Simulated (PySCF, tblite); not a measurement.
# C2H4O3Se, a complex of two parts: infrared bands, interaction energy, NMR shifts, spin-spin couplings, core binding energies and electronic excitations, part 4 of 4

tblite 0.8.0 and PySCF 2.14.0. Atoms count from 0, parts from 1. Earlier steps stand in the parts before.

### 10 Counterpoise and decomposition: minimum 2 of the search, PBE0-D3(BJ)/def2-SVPD

The job: settings as JSON, then the geometry in Å.

```
{"job": {"kind": "inter", "xc": "PBE0", "basis": "def2-SVPD", "disp": "d3bj"}, "charge": 0, "multiplicity": 1, "parts": [{"atoms": "0-2", "charge": 0, "multiplicity": 1}, {"atoms": "3-9", "charge": 0, "multiplicity": 1}]}
O     -1.233746    -0.417786     0.227004
Se     0.332802    -0.647963     0.225094
O      1.212744     0.594680    -0.212303
C     -0.256429     2.929603    -1.279312
C     -1.485860     2.598149    -0.566380
O     -1.367986     3.777343    -1.307902
H      0.604647     3.302354    -0.728605
H     -0.019879     2.431271    -2.217335
H     -1.533866     2.725149     0.513109
H     -2.168341     1.854311    -0.971194
```

With the program's defaults for keys left out, this is: PBE0-D3(BJ)/def2-SVPD interaction energy, counterpoise and uncorrected, gas phase.

Log:

```text
part 1, own basis, geometry of the cluster
coarse grid: 17696 points
cycle   1  E = -2550.8289216969  dE = -1.350e-01  |g| = 1.095e+00  |ddm| = 2.530e+00
cycle   2  E = -2549.8357929113  dE =  9.931e-01  |g| = 2.437e+00  |ddm| = 2.816e+00
cycle   3  E = -2551.0814951532  dE = -1.246e+00  |g| = 6.057e-02  |ddm| = 1.975e+00
cycle   4  E = -2551.0820792615  dE = -5.841e-04  |g| = 4.101e-02  |ddm| = 1.420e-01
cycle   5  E = -2551.0822467772  dE = -1.675e-04  |g| = 3.132e-02  |ddm| = 4.587e-02
cycle   6  E = -2551.0824435727  dE = -1.968e-04  |g| = 6.849e-03  |ddm| = 2.579e-02
cycle   7  E = -2551.0824525658  dE = -8.993e-06  |g| = 1.538e-03  |ddm| = 6.106e-03
final grid: 35496 points
cycle   8  E = -2551.0825039990  dE =  1.453e-06  |g| = 3.104e-03  |ddm| = 3.377e-03
cycle   9  E = -2551.0824962628  dE =  7.736e-06  |g| = 6.935e-03  |ddm| = 7.195e-03
cycle  10  E = -2551.0825058401  dE = -9.577e-06  |g| = 8.118e-04  |ddm| = 5.118e-03
cycle  11  E = -2551.0825059618  dE = -1.217e-07  |g| = 2.521e-04  |ddm| = 7.175e-04
cycle  12  E = -2551.0825059735  dE = -1.162e-08  |g| = 5.371e-06  |ddm| = 1.781e-04
cycle  13  E = -2551.0825059735  dE = -3.183e-12  |g| = 1.985e-06  |ddm| = 1.280e-05
converged SCF energy = -2551.0825059735

part 2, own basis, geometry of the cluster
coarse grid: 5744 points
cycle   1  E = -153.4360946895  dE =  4.256e-01  |g| = 4.720e-01  |ddm| = 3.024e+00
cycle   2  E = -153.3519833162  dE =  8.411e-02  |g| = 8.179e-01  |ddm| = 1.060e+00
cycle   3  E = -153.4813484267  dE = -1.294e-01  |g| = 4.011e-02  |ddm| = 6.298e-01
cycle   4  E = -153.4816379295  dE = -2.895e-04  |g| = 1.361e-02  |ddm| = 4.979e-02
cycle   5  E = -153.4816801649  dE = -4.224e-05  |g| = 4.832e-03  |ddm| = 1.841e-02
cycle   6  E = -153.4816853888  dE = -5.224e-06  |g| = 1.706e-04  |ddm| = 4.567e-03
final grid: 55112 points
cycle   7  E = -153.5094398144  dE = -1.078e-05  |g| = 8.856e-03  |ddm| = 4.143e-02
cycle   8  E = -153.5094174000  dE =  2.241e-05  |g| = 1.411e-02  |ddm| = 1.678e-02
cycle   9  E = -153.5094547748  dE = -3.737e-05  |g| = 1.143e-03  |ddm| = 1.050e-02
cycle  10  E = -153.5094550805  dE = -3.057e-07  |g| = 7.344e-05  |ddm| = 1.062e-03
cycle  11  E = -153.5094550818  dE = -1.294e-09  |g| = 1.652e-05  |ddm| = 1.341e-04
cycle  12  E = -153.5094550819  dE = -6.759e-11  |g| = 4.252e-06  |ddm| = 2.519e-05
converged SCF energy = -153.5094550819

part 1, own basis, relaxed alone: E = -2551.0819409351 (as before)

part 2, own basis, relaxed alone: E = -153.5094679259 (as before)

cluster
final grid: 90608 points
cycle   1  E = -2704.5926163033  dE = -2.475e-03  |g| = 1.878e-02  |ddm| = 1.101e+00
cycle   2  E = -2704.5924165970  dE =  1.997e-04  |g| = 3.757e-02  |ddm| = 7.045e-02
cycle   3  E = -2704.5926750834  dE = -2.585e-04  |g| = 1.160e-02  |ddm| = 3.298e-02
cycle   4  E = -2704.5927009305  dE = -2.585e-05  |g| = 3.467e-03  |ddm| = 1.070e-02
cycle   5  E = -2704.5927032421  dE = -2.312e-06  |g| = 1.091e-03  |ddm| = 3.788e-03
cycle   6  E = -2704.5927034590  dE = -2.169e-07  |g| = 4.001e-04  |ddm| = 1.283e-03
cycle   7  E = -2704.5927034914  dE = -3.247e-08  |g| = 1.262e-04  |ddm| = 4.987e-04
cycle   8  E = -2704.5927034959  dE = -4.411e-09  |g| = 1.838e-05  |ddm| = 1.963e-04
cycle   9  E = -2704.5927034960  dE = -1.510e-10  |g| = 6.688e-06  |ddm| = 4.746e-05
converged SCF energy = -2704.5927034960

part 1 in the basis of the cluster
final grid: 90608 points
cycle   1  E = -2551.0833677843  dE = -8.621e-04  |g| = 1.949e-03  |ddm| = 8.061e-01
cycle   2  E = -2551.0833687844  dE = -1.000e-06  |g| = 1.437e-03  |ddm| = 2.901e-02
cycle   3  E = -2551.0833688778  dE = -9.341e-08  |g| = 1.362e-03  |ddm| = 2.443e-03
cycle   4  E = -2551.0833692279  dE = -3.501e-07  |g| = 2.653e-04  |ddm| = 1.215e-03
cycle   5  E = -2551.0833692212  dE =  6.739e-09  |g| = 3.214e-04  |ddm| = 4.401e-04
cycle   6  E = -2551.0833692426  dE = -2.141e-08  |g| = 6.607e-06  |ddm| = 2.356e-04
cycle   7  E = -2551.0833692426  dE = -5.002e-12  |g| = 1.352e-06  |ddm| = 8.616e-06
converged SCF energy = -2551.0833692426

part 2 in the basis of the cluster
final grid: 90608 points
cycle   1  E = -153.5100509332  dE = -5.961e-04  |g| = 1.618e-03  |ddm| = 6.866e-01
cycle   2  E = -153.5100522733  dE = -1.340e-06  |g| = 8.215e-04  |ddm| = 3.507e-02
cycle   3  E = -153.5100522748  dE = -1.446e-09  |g| = 8.528e-04  |ddm| = 2.347e-03
cycle   4  E = -153.5100524106  dE = -1.358e-07  |g| = 4.719e-05  |ddm| = 8.144e-04
cycle   5  E = -153.5100524111  dE = -5.161e-10  |g| = 1.287e-05  |ddm| = 7.791e-05
converged SCF energy = -153.5100524111

Interaction energy (kcal/mol)
  counterpoise       -1.138
  uncorrected        -2.055
  dispersion part    -1.589
  deformation        -0.347
  binding            -1.485

Decomposition of the uncorrected value (kcal/mol)
  electrostatic      -2.749
  Pauli               3.891
  orbital            -1.608
  dispersion         -1.589

Charge of each part in the cluster: 0.002 -0.002
```

Wall time 22 s (1 thread of Arm Neoverse V1, shared host); peak memory 0.63 GiB.

Counterpoise interaction energy: -1.14 kcal/mol.

### 11 Comparing the runs

Energies in kcal/mol, with wall time:

| run | counterpoise | BSSE | electrostatic | Pauli | orbital | dispersion | time |
| --- | --- | --- | --- | --- | --- | --- | --- |
| PBE0-D3(BJ)/def2-SVPD | -7.01 | 2.09 | -58.55 | 96.95 | -45.10 | -2.39 | 34 s |
| minimum 2 of the search, PBE0-D3(BJ)/def2-SVPD | -1.14 | 0.92 | -2.75 | 3.89 | -1.61 | -1.59 | 22 s |

### 12 Run by run: NMR shifts

Isotropic shieldings (ppm), means over like atoms, with basis size and wall time:

| run | C3 | H7 | H6 | O0 | O5 | Se1 | functions | time |
| --- | --- | --- | --- | --- | --- | --- | --- | --- |
| PBE0/pcSseg-1 | 147.4 | 28.16 | 29.15 | -187.0 | 281.8 | 99 | 146 | 21 s |
| mPW1PW91/6-31G | 166.0 | 29.38 | 30.32 | -246.0 | 287.7 | 413 | 80 | 8.6 s |

### 13 Outcome

The summary covers parts 1 to 4.

| quantity | value |
| --- | --- |
| binding energy (GFN1-xTB) | -26.34 kcal/mol |
| strongest single infrared mode (GFN1-xTB) | 992 cm⁻¹ |
| interaction energy, counterpoise (PBE0-D3(BJ)/def2-SVPD) | -7.01 kcal/mol |
| superposition error | 2.09 kcal/mol |
| binding energy (with deformation) | -7.66 kcal/mol |
| ΔG of binding, 298 K, 1 atm (xTB thermal terms) | +5.0 kcal/mol |
| shieldings of C, H, O, Se (PBE0/pcSseg-1, a mean where the table joins atoms) | C3 147.4, H7 28.2, H6 29.2, O0 -187.0, O5 281.8, Se1 98.9 ppm |
| largest proton shift on binding | H7, +0.97 ppm |
| largest coupling of the table (B3LYP/pcSseg-1+pcJ-1) | 1J(C,H) C3–H7, 192.5 Hz |
| O1s binding energies, SCAN/pcX-2 | O5 540.39, O0 536.92 eV |
| C1s binding energies, SCAN/pcX-2 | C4 293.42 eV |
| lowest singlet (B3LYP/def2-SVPD) | 4.29 eV (289 nm), f = 0.016 |
| brightest single state of those computed | state 4, 6.63 eV, f = 0.093 |
| lowest triplet | 3.57 eV |
| range of the interaction energy over the runs of this table | -7.01 to -1.14 kcal/mol |
| range of the shielding of Se1 | 99 to 413 ppm |

In words: At its xTB geometry the search ends with the contact Se1···O5 (inside the van der Waals sum, 2.14 Å); 4 starts can't prove it the lowest minimum. No mode is imaginary at GFN1-xTB; the softest lies at 56 cm⁻¹. Of the attraction, electrostatic 55 %, orbital 43 %, dispersion 2 %; Pauli repulsion takes back 96.95 kcal/mol. The terms sum to the uncorrected energy, so the orbital term holds the superposition error. The superposition error is 30 % of the corrected value, so this basis is small for the task. With harmonic xTB thermal terms the free energy of binding in the gas phase is about +5.0 kcal/mol; soft modes make that rough. The geometry is that of tight binding, not a minimum at this level, so the binding values are rough. A part with a negative deformation was relaxed at another level. On binding (GIAO PBE0/pcSseg-1 NMR shielding, non-relativistic, gas phase), H7 moves most among the protons, 0.97 ppm downfield. The interaction energy runs from -7.01 (PBE0-D3(BJ)/def2-SVPD) to -1.14 kcal/mol (minimum 2 of the search, PBE0-D3(BJ)/def2-SVPD). Spin-orbit coupling is left out, which matters for shieldings and couplings at and beside the heavy atoms.
